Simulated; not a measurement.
Run this with the DFT code, driven from Python and show what comes out.

The script, `bde_ch7alclnsi.py`:
```python
"""Cost of removing each kind of hydrogen from CH7AlClNSi, fragments frozen."""

import dft as az


def single_point(molecule, charge=0, unpaired=0):
    calc = (
        molecule.calculation()
        .basis(gaussian="def2-SVPD")  # atom-centred Gaussian functions
        .functional("HF")
    )
    if charge:
        calc = calc.charge(charge)
    if unpaired:
        calc = calc.spin("collinear", total=unpaired)
    report = calc.run(threads=1, pin="off").report
    if report["published_state_doubts"]:
        print("  doubts:", report["published_state_doubts"])
    return report["free_energy_ev"]

GEOMETRY = """
N    -2.08670    0.54510    0.60510
Al   -1.32110   -0.81940   -0.41100
C     0.63510   -0.91040   -0.61000
Si    1.56470    0.52260    0.28870
Cl    1.06300    2.30710   -0.70280
H    -1.83410    1.50620    0.15740
H    -1.69510    0.56120    1.55580
H    -2.18880   -1.92210   -1.09490
H     0.94380   -0.86300   -1.62900
H     1.02410   -1.86600   -0.13400
H     1.00710    0.57310    1.70440
H     2.96500    0.31040    0.30420
"""

def without(molecule, index):
    rest = az.Crystal.molecule()
    for i, site in enumerate(molecule.cartesian_sites):
        if i != index:
            rest = rest.atom(site.symbol, site.position_ang)
    return rest

geometry = az.Crystal.molecule()
for line in GEOMETRY.strip().splitlines():
    symbol, *xyz = line.split()
    geometry = geometry.atom(symbol, [float(v) for v in xyz])

whole = single_point(geometry, 0)
hydrogen = single_point(az.Crystal.molecule().atom("H", (0, 0, 0)), 0, 1)
print(f"E(molecule) = {whole:.5f} eV, E(H) = {hydrogen:.5f} eV")
for index in [6, 7, 9]:
    radical = single_point(without(geometry, index), 0, 1)
    print(f"H{index}: homolysis {23.060548 * (radical + hydrogen - whole):.1f} kcal/mol")
    anion = single_point(without(geometry, index), -1)
    print(f"H{index}: loss of a proton {23.060548 * (anion - whole):.1f} kcal/mol")
```

```console
$ python bde_ch7alclnsi.py
E(molecule) = -29563.72653 eV, E(H) = -13.58606 eV
H6: homolysis 81.6 kcal/mol
H6: loss of a proton 401.9 kcal/mol
H7: homolysis 69.0 kcal/mol
H7: loss of a proton 388.2 kcal/mol
H9: homolysis 85.0 kcal/mol
H9: loss of a proton 387.7 kcal/mol
```

What to keep in mind:
- Total energies depend on the basis set; only differences at equal settings carry meaning.
- The geometry is a force-field or estimated start, not a minimum of this method, and the basis set is short of its limit. All parts are taken at fixed geometry, without zero-point energy.
- Hartree-Fock leaves correlation out, so bond, atomisation and ionisation energies come out well too low.
- The whole script took 60 s on 1 thread of Arm Neoverse V1, with other jobs on the host, peak memory 0.87 GiB.
